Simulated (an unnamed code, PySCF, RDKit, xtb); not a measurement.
**Solving CH4ClFSiTe, step by step**

Only the formula CH4ClFSiTe is given. Aim: find the structure of lowest free energy at 600 K, then its properties.

Plan: many cheap relaxations first (GFN2-xTB), then density-functional screening, relaxation at PBE0-D3(BJ)/def2-SVP, vibrations and a final energy. The numbers are computed, not measured.

6 further runs of the same task are left out: 1 that didn't finish, 5 set aside as unsound or not needed.

## (1) Drawing up candidates

All bonding patterns within simple valence rules are listed by program: one Lewis structure each, at most two rings and one unusual centre or charged pair. O–O, O–halogen and N–halogen bonds and N–N–N chains are not drawn. That gives 104 candidates.

c003 F[C@H](Cl)[Te][SiH3]; c004 C#[Te@](F)([SiH3])Cl; c005 FC[Te][SiH2]Cl; c010 FC[SiH2][Te]Cl; c013 F[Si@H](Cl)C[TeH]; c022 C[Si]#[Te@H](F)Cl; c030 F[C@H]([TeH])[SiH2]Cl; c037 F/C=[TeH]\[SiH2]Cl; c040 F[Si@H]([TeH])CCl; c042 F/[Te]([SiH3])=C\Cl; c043 C/[Si](F)=[TeH]/Cl; c054 C/[Te](F)=[SiH]\Cl; c057 FC/[SiH]=[TeH]\Cl; c059 F[SiH2][C@H](Cl)[TeH]; c076 C=[Te@H](Cl)=[SiH]F; c077 F[Te@H]1C[Si@@H]1Cl; c091 F[SiH2]C[Te]Cl; c096 F/C(Cl)=[TeH]\[SiH3]; c109 F[Te@@H]1[SiH2][C@@H]1Cl; c120 F/[SiH]=[TeH]\CCl; c125 F[Te][SiH2]CCl; c127 F[C@H]([SiH3])[Te]Cl; c147 C=[TeH][Si@H](F)Cl; c149 FC[Te](=[SiH2])Cl; c162 F/[TeH]=C(/[SiH3])Cl; c175 F/[Te](Cl)=C\[SiH3]; c182 F[SiH2]/C=[TeH]\Cl; c185 F[SiH2]/[TeH]=C\Cl; c194 F[Te@H](Cl)C[SiH]; c204 F/[SiH]=[TeH]/CCl; c212 F[Si@@H]1C[Te@@H]1Cl; c216 F/C(Cl)=[TeH]/[SiH3]; c235 C/[TeH]=[Si](\F)Cl; c240 C/[Si](Cl)=[TeH]/F; c244 FC=[Te@H](=[SiH2])Cl; c261 F[C@H]1[SiH2][Te@@H]1Cl; c291 C=[Te@](F)(=[SiH2])Cl; c305 F/[TeH]=C/[SiH2]Cl; c315 F[Te@H](=[SiH2])=CCl; c339 F[Te@H](Cl)C=[SiH2]; and 64 more.

Candidates are built by distance geometry, with a force field where one applies, in up to four conformers (letters a to d). 6 starts with atoms placed at random are added, to find patterns that the rules miss.

## (2) Cheap relaxation of all starts

All 157 starts are relaxed the same way. One of them, c478a (enumerated, embedded by distance geometry and UFF), in full:

File start.xyz:

```xyz
9
c478a
C     -0.044300     0.598080    -0.158995
Cl    -0.069107     2.271462     2.514652
F     -0.514418    -0.396807     0.687595
Si    -0.673973     0.653919    -1.897838
Te     1.209522     1.886284     0.513311
H     -0.323936    -0.644029    -2.556575
H     -2.158853     0.795823    -1.891140
H     -0.043475     1.754715    -2.573129
H      0.365847     3.178782    -0.290624
```

The run is started by

```
$ xtb start.xyz --gfn 2 --opt
```

Output (excerpt; [...] marks lines left out):

```text
* xtb version 6.7.1
[...]
          :  # basis functions                  42          :
[...]
          :  # electrons                        32          :
[...]
          :  Hamiltonian                  GFN2-xTB          :
[...]
          :  net charge                          0          :
          :  unpaired electrons                  0          :
[...]
   *** convergence criteria satisfied after 19 iterations ***
[...]
   *** GEOMETRY OPTIMIZATION CONVERGED AFTER 25 ITERATIONS ***
[...]
   *** convergence criteria satisfied after 3 iterations ***
[...]
         ::                     SUMMARY                     ::
         :::::::::::::::::::::::::::::::::::::::::::::::::::::
         :: total energy             -18.232687424799 Eh    ::
         :: gradient norm              0.000652596636 Eh/a0 ::
         :: HOMO-LUMO gap              2.058399077308 eV    ::
         ::.................................................::
         :: SCC energy               -18.294697820108 Eh    ::
         :: -> isotropic ES            0.032394195221 Eh    ::
         :: -> anisotropic ES          0.003034103215 Eh    ::
         :: -> anisotropic XC         -0.005443870260 Eh    ::
         :: -> dispersion             -0.007734386811 Eh    ::
         :: repulsion energy           0.062010395309 Eh    ::
         :: add. restraining           0.000000000000 Eh    ::
         :: total charge               0.000000000000 e     ::
         :::::::::::::::::::::::::::::::::::::::::::::::::::::
[...]
        16        2.0000           -0.3620261              -9.8512 (HOMO)
        17                         -0.2863813              -7.7928 (LUMO)
[...]
          | TOTAL ENERGY              -18.232687424799 Eh   |
          | GRADIENT NORM               0.000652596636 Eh/α |
          | HOMO-LUMO GAP               2.058399077308 eV   |
           -------------------------------------------------
[...]
```

## (3) The minima found

156 of the 157 relaxations converged; 16 ended on a minimum already found. 140 distinct structures remain, the lowest 22 here:

| label | start | SMILES after | spin | energy (kcal/mol) | note |
| --- | --- | --- | --- | --- | --- |
| c599a | drawn | C[Te][Si@H](F)Cl | singlet | 0.0 |  |
| c599b | drawn | C[Te][Si@H](F)Cl | singlet | 0.1 |  |
| c589a | drawn | C[Si@](F)(Cl)[TeH] | singlet | 0.2 |  |
| c525a | drawn | C[Si@](F)(Cl)[TeH] | singlet | 0.3 | bonds changed |
| c603a | drawn | C[Si@H](F)[Te]Cl | singlet | 2.9 |  |
| c603b | drawn | C[Si@H](F)[Te]Cl | singlet | 4.0 |  |
| c013b | drawn | F[Si@H](Cl)C[TeH] | singlet | 14.0 |  |
| c013a | drawn | F[Si@H](Cl)C[TeH] | singlet | 14.3 |  |
| c091a | drawn | F[SiH2]C[Te]Cl | singlet | 16.1 |  |
| c091b | drawn | F[SiH2]C[Te]Cl | singlet | 17.5 |  |
| c524a | drawn | C[Si@H](Cl)[Te]F | singlet | 19.1 |  |
| c386a | drawn | [CH3][TeH][Si]([F])[Cl] ‡ | singlet | 21.3 |  |
| c691a | drawn | [CH3][TeH][Si]([F])[Cl] ‡ | singlet | 21.7 | bonds changed |
| c235a | drawn | [CH3][TeH][Si]([F])[Cl] ‡ | singlet | 24.9 |  |
| c040a | drawn | F[Si@H]([TeH])CCl | singlet | 27.2 |  |
| c657b | drawn | F[SiH2][Te]CCl | singlet | 27.2 |  |
| c657a | drawn | F[SiH2][Te]CCl | singlet | 28.5 |  |
| c040b | drawn | F[Si@H]([TeH])CCl | singlet | 28.8 |  |
| c797b | drawn | F[Te]C[SiH2]Cl | singlet | 30.1 |  |
| c991a | drawn | [CH3][Te]([Cl])[SiH][F] ‡ | singlet | 30.2 |  |
| c556a | drawn | [CH3][Te]([Cl])[SiH][F] ‡ | singlet | 31.8 |  |
| c043a | drawn | [CH3][Si]([F])[TeH][Cl] ‡ | singlet | 32.1 |  |

‡ marks the bonded skeleton alone, with all bonds drawn single: no Lewis structure was assigned that passes a check against the bond lengths.

GFN2-xTB has no spin polarisation, so it can't rank spin states and is rough for open shells.

## (4) Second filter: single points

A choice of the minima (the low ones first, few conformers of a pattern, up to a cap) and the lowest that fell apart get a single point at r2SCAN-D4/def2-SVP on the tight-binding geometry, and one at HF/STO-3G for comparison. The lowest singlets are also tried as triplets at the same geometry (label ending in t). Within 40 kcal/mol but not screened, among others: c657a, c040b, c797b, c991a, c556a, c043a, c797a, c601a, c575a, c725a and 2 more. The first, c599a:

File input.yaml:

```yaml
basis:
  gaussian: {orbitals: def2-SVP}
crystal:
  periodic: [false, false, false]
  atoms:
    - {symbol: C, position_ang: [0.865859, -3.890911, -2.282783]}
    - {symbol: Cl, position_ang: [-2.668643, -2.756471, -2.559583]}
    - {symbol: F, position_ang: [-2.026045, -0.272920, -1.169437]}
    - {symbol: Si, position_ang: [-1.328234, -1.309904, -2.184788]}
    - {symbol: Te, position_ang: [0.705411, -2.129467, -1.033160]}
    - {symbol: H, position_ang: [1.080540, -3.610283, -3.305554]}
    - {symbol: H, position_ang: [-0.056248, -4.456021, -2.246147]}
    - {symbol: H, position_ang: [1.675032, -4.499035, -1.902755]}
    - {symbol: H, position_ang: [-1.162175, -0.501131, -3.378829]}
hamiltonian: {xc: {name: r2SCAN}, dispersion: d4}
scf: {lower_state_search: off}
```

The run is started by

```
$ dft run input.yaml --threads 2 --pin off --max-ram 4350MiB --events-out events.jsonl --progress --plain --runs-dir runs
```

Output (excerpt; [...] marks lines left out):

```text
Warning: RAYON_NUM_THREADS=2 ignored (pool sized by the plan → 2); use --threads N
Functional definition: r2SCAN
  name "r2SCAN"
[...]
1249 factors; their error is unknown
[...]
mean field -31506.02684066 eV, -1157.8251308422 hartree, gradient 3.4e-6 eV, S^2 0.000000; 0 other end points of the search recorded, 0 dependent functions left out
reference -31506.02684967 eV, -1157.8251311734 hartree; 37, 37 occupied and 73, 73 virtual orbitals, 1249 factors
Total energy: -31506.09125387 eV, -1157.8274979839 hartree
Checks for a lower state left out: stability, starts, cluster_reference, orbital_swaps, neighbouring_geometries, increment
```

Wall time 2.5 s (2 threads of Arm Neoverse V1, shared host).

Relative energies in kcal/mol, each column from its lowest structure that stays in one piece:

```csv
label,SMILES,spin,GFN2-xTB,HF/STO-3G,r2SCAN-D4/def2-SVP
c589a,C[Si@](F)(Cl)[TeH],singlet,0.2,0.0,0.0
c525a,C[Si@](F)(Cl)[TeH],singlet,0.3,0.4,0.5
c599b,C[Te][Si@H](F)Cl,singlet,0.1,10.8,14.8
c599a,C[Te][Si@H](F)Cl,singlet,0.0,10.3,15.0
c013b,F[Si@H](Cl)C[TeH],singlet,14.0,26.8,24.5
c013a,F[Si@H](Cl)C[TeH],singlet,14.3,26.6,25.5
c603b,C[Si@H](F)[Te]Cl,singlet,4.0,16.6,29.5
c603a,C[Si@H](F)[Te]Cl,singlet,2.9,17.9,29.6
c040a,F[Si@H]([TeH])CCl,singlet,27.2,43.4,45.9
c524a,C[Si@H](Cl)[Te]F,singlet,19.1,37.8,51.3
c091a,F[SiH2]C[Te]Cl,singlet,16.1,43.2,51.9
c091b,F[SiH2]C[Te]Cl,singlet,17.5,44.1,53.5
c386a,[CH3][TeH][Si]([F])[Cl] ‡,singlet,21.3,59.4,54.3
c235a,[CH3][TeH][Si]([F])[Cl] ‡,singlet,24.9,56.7,55.1
c691a,[CH3][TeH][Si]([F])[Cl] ‡,singlet,21.7,60.4,55.8
c657b,F[SiH2][Te]CCl,singlet,27.2,51.4,57.4
c589at,C[Si@](F)(Cl)[TeH],triplet,–,–,96.9
c599bt,C[Te][Si@H](F)Cl,triplet,–,–,100.9
c192,[CH3][F].[SiH][Te][Cl] ‡,singlet,70.2,90.6,111.8
```

‡ marks the bonded skeleton alone, with all bonds drawn single: no Lewis structure was assigned that passes a check against the bond lengths.

Measured from c589a, GFN2-xTB misplaces c091b by 36 kcal/mol against r2SCAN-D4/def2-SVP, so minima dropped on its energies alone could hide the lowest isomer.

## (5) Patterns that tight binding lost

Their starts are relaxed at r2SCAN-D4/def2-SVP instead (label ending in r). The first, c601ar:

File input.yaml:

```yaml
crystal:
  periodic: [false, false, false]
  atoms:
    - symbol: C
      position_ang: [-1.674657, 1.109537, -0.282265]
    - symbol: Cl
      position_ang: [-0.132586, 0.009449, -3.137543]
    - symbol: F
      position_ang: [1.334181, 2.619630, 0.623483]
    - symbol: Si
      position_ang: [-0.113127, 0.604932, -1.154811]
    - symbol: Te
      position_ang: [1.809366, 0.802222, 0.008444]
    - symbol: H
      position_ang: [-2.409100, 0.208706, -0.265950]
    - symbol: H
      position_ang: [-1.501351, 1.381925, 0.758297]
    - symbol: H
      position_ang: [-2.221516, 1.917344, -0.802129]
    - symbol: H
      position_ang: [2.576301, 1.471908, -1.405674]
basis:
  gaussian:
    orbitals: def2-SVP
hamiltonian:
  xc: {name: r2SCAN}
  dispersion: d4
scf:
  lower_state_search: off
relax:
  f_tol: 0.01
```

The run is started by

```
$ dft run input.yaml --threads 2 --pin off --max-ram 4350MiB --events-out events.jsonl --progress --plain --runs-dir runs
```

Output (excerpt; [...] marks lines left out):

```text
Warning: RAYON_NUM_THREADS=2 ignored (pool sized by the plan → 2); use --threads N
[...]
[... 2 set-up lines as earlier in the session ...]
[...]
1249 factors; their error is unknown
[...]
mean field -31500.97168785 eV, -1157.6393574029 hartree, gradient 4.0e-6 eV, S^2 0.000000; 0 other end points of the search recorded, 0 dependent functions left out
[...]
reference -31500.97169699 eV, -1157.6393577390 hartree; 37, 37 occupied and 73, 73 virtual orbitals, 1249 factors
[...]
Atom 5 at    -2.644056    -0.013997    -0.690719 Å, force    -0.001990    -0.003418    -0.002222 eV/Å
Atom 6 at    -2.007852     0.868667     0.728834 Å, force    -0.001898    -0.000540     0.000378 eV/Å
Atom 7 at    -2.321658     1.731586    -0.814772 Å, force    -0.000017    -0.001309    -0.002696 eV/Å
Atom 8 at     2.535949     1.155812    -1.168323 Å, force    -0.000585     0.000499     0.000540 eV/Å
Dipole moment:    -0.649413    -0.472025     0.105598 e Å
Checks for a lower state left out: stability, starts, cluster_reference, orbital_swaps, neighbouring_geometries, increment
```

It took 49 s on 2 threads of Arm Neoverse V1, shared host.

Energies at r2SCAN-D4/def2-SVP after that relaxation, from the lowest structure of the screen (which was not relaxed at this level):

| label | SMILES | spin | energy (kcal/mol) |
| --- | --- | --- | --- |
| c601ar | [CH3][Si]([Cl])[TeH][F] ‡ | singlet | 81.7 |
| c291ar | [CH2][Te]([F])([SiH2])[Cl] ‡ | singlet | 175.7 |

‡ marks the bonded skeleton alone, with all bonds drawn single: no Lewis structure was assigned that passes a check against the bond lengths.

## (6) Refinement at PBE0-D3(BJ)/def2-SVP

4 candidates are relaxed at PBE0-D3(BJ)/def2-SVP (chosen among the lowest in one piece). The first, c589a:

File input.yaml:

```yaml
crystal:
  periodic: [false, false, false]
  atoms:
    - {symbol: C, position_ang: [-1.017953, 0.490518, 0.109795]}
    - {symbol: Cl, position_ang: [2.057214, 1.373499, 0.574852]}
    - {symbol: F, position_ang: [0.998559, 0.046546, -1.759559]}
    - {symbol: Si, position_ang: [0.526700, 1.201922, -0.723405]}
    - {symbol: Te, position_ang: [0.249910, 3.357441, -1.915931]}
    - {symbol: H, position_ang: [-1.391697, 1.147259, 0.888837]}
    - {symbol: H, position_ang: [-1.814804, 0.346452, -0.613580]}
    - {symbol: H, position_ang: [-0.801883, -0.473882, 0.561156]}
    - {symbol: H, position_ang: [-1.038392, 2.764098, -2.740533]}
basis:
  gaussian:
    orbitals: def2-SVP
hamiltonian:
  xc: {name: PBE0}
  dispersion: d3bj
scf:
  lower_state_search: "off"
relax:
  f_tol: 0.003
```

The run is started by

```
$ dft run input.yaml --threads 2 --pin off --max-ram 4350MiB --events-out events.jsonl --progress --plain --runs-dir runs
```

Output (excerpt; [...] marks lines left out):

```text
Warning: RAYON_NUM_THREADS=2 ignored (pool sized by the plan → 2); use --threads N
[...]
Functional definition: PBE0
  name "PBE0"
[...]
1238 factors; integrals over basis functions are off by at most 3.4e-4 eV
[...]
mean field -31496.04913076 eV, -1157.4584567666 hartree, gradient 5.4e-6 eV, S^2 0.000000; 0 other end points of the search recorded, 0 dependent functions left out
[...]
Atom 5 at    -1.345323     1.200055     0.874491 Å, force    -0.000079     0.000149    -0.000001 eV/Å
Atom 6 at    -1.820819     0.362072    -0.631556 Å, force     0.000102     0.000079    -0.000114 eV/Å
Atom 7 at    -0.788720    -0.475153     0.565390 Å, force    -0.000137    -0.000182     0.000229 eV/Å
Atom 8 at    -1.055631     2.753924    -2.736962 Å, force     0.000117    -0.000035     0.000072 eV/Å
Dipole moment:    -0.456831     0.016476     0.106726 e Å
Checks for a lower state left out: stability, starts, cluster_reference, orbital_swaps, neighbouring_geometries, increment
```

Wall time 41 s (2 threads of Arm Neoverse V1, shared host).

Energy change by step (eV): 0.0000, -0.0674, -0.0771, -0.0789, -0.0794, -0.0795, -0.0796, -0.0796, -0.0796, -0.0796, -0.0796, -0.0796, -0.0796.

After the run. Bond lengths: C1–Si4 1.851 Å, Cl2–Si4 2.061 Å, F3–Si4 1.622 Å, Si4–Te5 2.483 Å, C1–H6 1.099 Å, C1–H7 1.101 Å, C1–H8 1.101 Å, Te5–H9 1.667 Å. Some angles: C1–Si4–Cl2 110.7°, C1–Si4–F3 107.8°, C1–Si4–Te5 115.1°, Cl2–Si4–F3 107.0°, Cl2–Si4–Te5 105.5°, F3–Si4–Te5 110.5°, Si4–C1–H6 110.4°, Si4–C1–H7 110.3°, Si4–C1–H8 109.7°, Si4–Te5–H9 90.5°.

## (7) The relaxed candidates

```
label     spin  r2SCAN-D4/def2-SVP (kcal/mol)  PBE0-D3(BJ)/def2-SVP, relaxed (kcal/mol)  time
c589a  singlet                            0.0                                       0.0  41 s
c525a  singlet                            0.5                                       0.5  40 s
c599b  singlet                           14.8                                      14.4  52 s
c599a  singlet                           15.0                                      14.4  49 s
```

c589a: Bond lengths: C1–Si4 1.851 Å, Cl2–Si4 2.061 Å, F3–Si4 1.622 Å, Si4–Te5 2.483 Å, C1–H6 1.099 Å, C1–H7 1.101 Å, C1–H8 1.101 Å, Te5–H9 1.667 Å. Some angles: C1–Si4–Cl2 110.7°, C1–Si4–F3 107.8°, C1–Si4–Te5 115.1°, Cl2–Si4–F3 107.0°, Cl2–Si4–Te5 105.5°, F3–Si4–Te5 110.5°, Si4–C1–H6 110.4°, Si4–C1–H7 110.3°, Si4–C1–H8 109.7°, Si4–Te5–H9 90.5°.

c525a: Bond lengths: C1–Si4 1.851 Å, Cl2–Si4 2.061 Å, F3–Si4 1.623 Å, Si4–Te5 2.489 Å, C1–H6 1.101 Å, C1–H7 1.100 Å, C1–H8 1.100 Å, Te5–H9 1.665 Å. Some angles: C1–Si4–Cl2 108.8°, C1–Si4–F3 109.5°, C1–Si4–Te5 114.9°, Cl2–Si4–F3 107.3°, Cl2–Si4–Te5 111.9°, F3–Si4–Te5 104.1°, Si4–C1–H6 110.0°, Si4–C1–H7 110.1°, Si4–C1–H8 110.3°, Si4–Te5–H9 89.8°.

c599b: Bond lengths: Cl2–Si4 2.054 Å, F3–Si4 1.622 Å, C1–Te5 2.169 Å, Si4–Te5 2.464 Å, C1–H6 1.097 Å, C1–H7 1.096 Å, C1–H8 1.096 Å, Si4–H9 1.484 Å. Some angles: Cl2–Si4–F3 108.9°, Cl2–Si4–Te5 108.3°, F3–Si4–Te5 109.7°, C1–Te5–Si4 91.8°, Cl2–Si4–H9 109.1°, F3–Si4–H9 105.7°, Te5–Si4–H9 115.0°, Te5–C1–H6 106.5°, Te5–C1–H7 110.2°, Te5–C1–H8 109.1°.

c599a: Bond lengths: Cl2–Si4 2.062 Å, F3–Si4 1.619 Å, C1–Te5 2.166 Å, Si4–Te5 2.471 Å, C1–H6 1.096 Å, C1–H7 1.096 Å, C1–H8 1.097 Å, Si4–H9 1.483 Å. Some angles: Cl2–Si4–F3 108.9°, Cl2–Si4–Te5 110.7°, F3–Si4–Te5 106.9°, C1–Te5–Si4 93.0°, Cl2–Si4–H9 106.7°, F3–Si4–H9 107.3°, Te5–Si4–H9 116.1°, Te5–C1–H6 110.3°, Te5–C1–H7 108.9°, Te5–C1–H8 106.2°.

## (8) Vibrations and thermal terms

The lowest few in one piece go on as finalists (c599a drops out). Harmonic vibrations at PBE0-D3(BJ)/def2-SVP test each finalist and give the zero-point energy and the thermal terms. The first, c589a:

File input.yaml:

```yaml
crystal:
  periodic: [false, false, false]
  atoms:
    - symbol: C
      position_ang: [-1.008583, 0.497675, 0.098719]
    - symbol: Cl
      position_ang: [2.036642, 1.406003, 0.618319]
    - symbol: F
      position_ang: [1.004719, 0.021832, -1.802318]
    - symbol: Si
      position_ang: [0.509422, 1.144525, -0.741062]
    - symbol: Te
      position_ang: [0.235947, 3.342920, -1.863389]
    - symbol: H
      position_ang: [-1.345323, 1.200055, 0.874491]
    - symbol: H
      position_ang: [-1.820819, 0.362072, -0.631556]
    - symbol: H
      position_ang: [-0.788720, -0.475153, 0.565390]
    - symbol: H
      position_ang: [-1.055631, 2.753924, -2.736962]
basis:
  gaussian:
    orbitals: def2-SVP
hamiltonian:
  xc: pbe0
  dispersion: d3bj
scf:
  lower_state_search: off
phonons: {}
```

The run is started by

```
$ dft run input.yaml --threads 2 --pin off --max-ram 4350MiB --events-out events.jsonl --progress --plain --runs-dir runs
```

Output (excerpt; [...] marks lines left out):

```text
Warning: RAYON_NUM_THREADS=2 ignored (pool sized by the plan → 2); use --threads N
[... 2 set-up lines as earlier in the session ...]
[...]
1237 factors; integrals over basis functions are off by at most 3.3e-4 eV
[...]
mean field -31496.12689869 eV, -1157.4613146851 hartree, gradient 6.1e-6 eV, S^2 0.000000; 0 other end points of the search recorded, 0 dependent functions left out
[...]
Atom 7 at    -0.788720    -0.475153     0.565390 Å, force    -0.000145    -0.000184     0.000238 eV/Å
Atom 8 at    -1.055631     2.753924    -2.736962 Å, force     0.000184    -0.000086     0.000089 eV/Å
Dipole moment:    -0.456834     0.016474     0.106721 e Å
Vibrations: 107.35 125.24 158.73 163.52 197.70 203.76 255.48 367.51 541.24 571.94 741.93 792.24 796.68 914.41 1266.22 1415.98 1419.07 2141.82 3064.44 3173.99 3186.67 cm⁻¹, zero-point energy 1.339396 eV
Checks for a lower state left out: stability, starts, cluster_reference, orbital_swaps, neighbouring_geometries, increment
```

Run time: 2.3 min. Hardware: 2 threads of Arm Neoverse V1, shared host.

## (9) Zero-point energy and free-energy terms

At 600 K and 1 atm, ideal gas, rigid rotor and harmonic oscillator:

```
label              SMILES     spin  point group  lowest mode (cm⁻¹)  zero-point (kcal/mol)  G − E (kcal/mol)
c589a  C[Si@](F)(Cl)[TeH]  singlet           C1                 107                   30.9             -23.2
c525a  C[Si@](F)(Cl)[TeH]  singlet           C1                  91                   30.8             -23.4
c599b    C[Te][Si@H](F)Cl  singlet           C1                  26                   32.0             -23.5
```

Chiral structures get −RT ln 2 for their mirror image.

## (10) Energies at the top level

Single points at CCSD(T)/def2-SVP + MP2/def2-TZVPP - MP2/def2-SVP on the refined geometries decide the order.

c589a, CCSD(T)/def2-SVP:

File input.yaml:

```yaml
crystal:
  periodic: [false, false, false]
  atoms:
    - {symbol: C, position_ang: [-1.008583, 0.497675, 0.098719]}
    - {symbol: Cl, position_ang: [2.036642, 1.406003, 0.618319]}
    - {symbol: F, position_ang: [1.004719, 0.021832, -1.802318]}
    - {symbol: Si, position_ang: [0.509422, 1.144525, -0.741062]}
    - {symbol: Te, position_ang: [0.235947, 3.342920, -1.863389]}
    - {symbol: H, position_ang: [-1.345323, 1.200055, 0.874491]}
    - {symbol: H, position_ang: [-1.820819, 0.362072, -0.631556]}
    - {symbol: H, position_ang: [-0.788720, -0.475153, 0.565390]}
    - {symbol: H, position_ang: [-1.055631, 2.753924, -2.736962]}
basis:
  gaussian: {orbitals: def2-SVP}
correlation: {method: ccsd_t, frozen_orbitals: {H: 0, Si: 5, C: 1, F: 1, Cl: 5, Te: 4}}
```

The run is started by

```
$ dft run input.yaml --threads 2 --pin off --max-ram 4350MiB --events-out events.jsonl --progress --plain --runs-dir runs
```

Output (excerpt; [...] marks lines left out):

```text
Warning: RAYON_NUM_THREADS=2 ignored (pool sized by the plan → 2); use --threads N
Functional definition: HF
  name "HF"
[...]
1138 factors; integrals over basis functions are off by at most 9.3e-4 eV
[...]
mean field -31425.36621941 eV, -1154.8609076850 hartree, gradient 1.3e-6 eV, S^2 0.000000; 0 other end points of the search recorded, 0 dependent functions left out
16 core orbitals not correlated: weight in the atoms' cores, before any rotation towards them, 1.000 or more for the frozen orbitals, at most 0.000 for the correlated occupied ones
reference -31425.36621941 eV, -1154.8609076850 hartree; 21, 21 occupied and 73, 73 virtual orbitals, 1138 factors
second order -18.36034053 eV of doubles, -0.00000000 eV of singles
cycle   1  -19.11584201 eV  change   -7.6e-1 eV  update   9.8e-2
[...]
cycle   8  -19.63781398 eV  change    2.2e-5 eV  update   4.5e-5
perturbative correction -0.47428864 eV, -0.0174297860 hartree
Total energy: -31445.47832203 eV, -1155.6000138237 hartree
```

It took 17 s on 2 threads of Arm Neoverse V1, shared host.

(Part 1 of 2 ends here.)
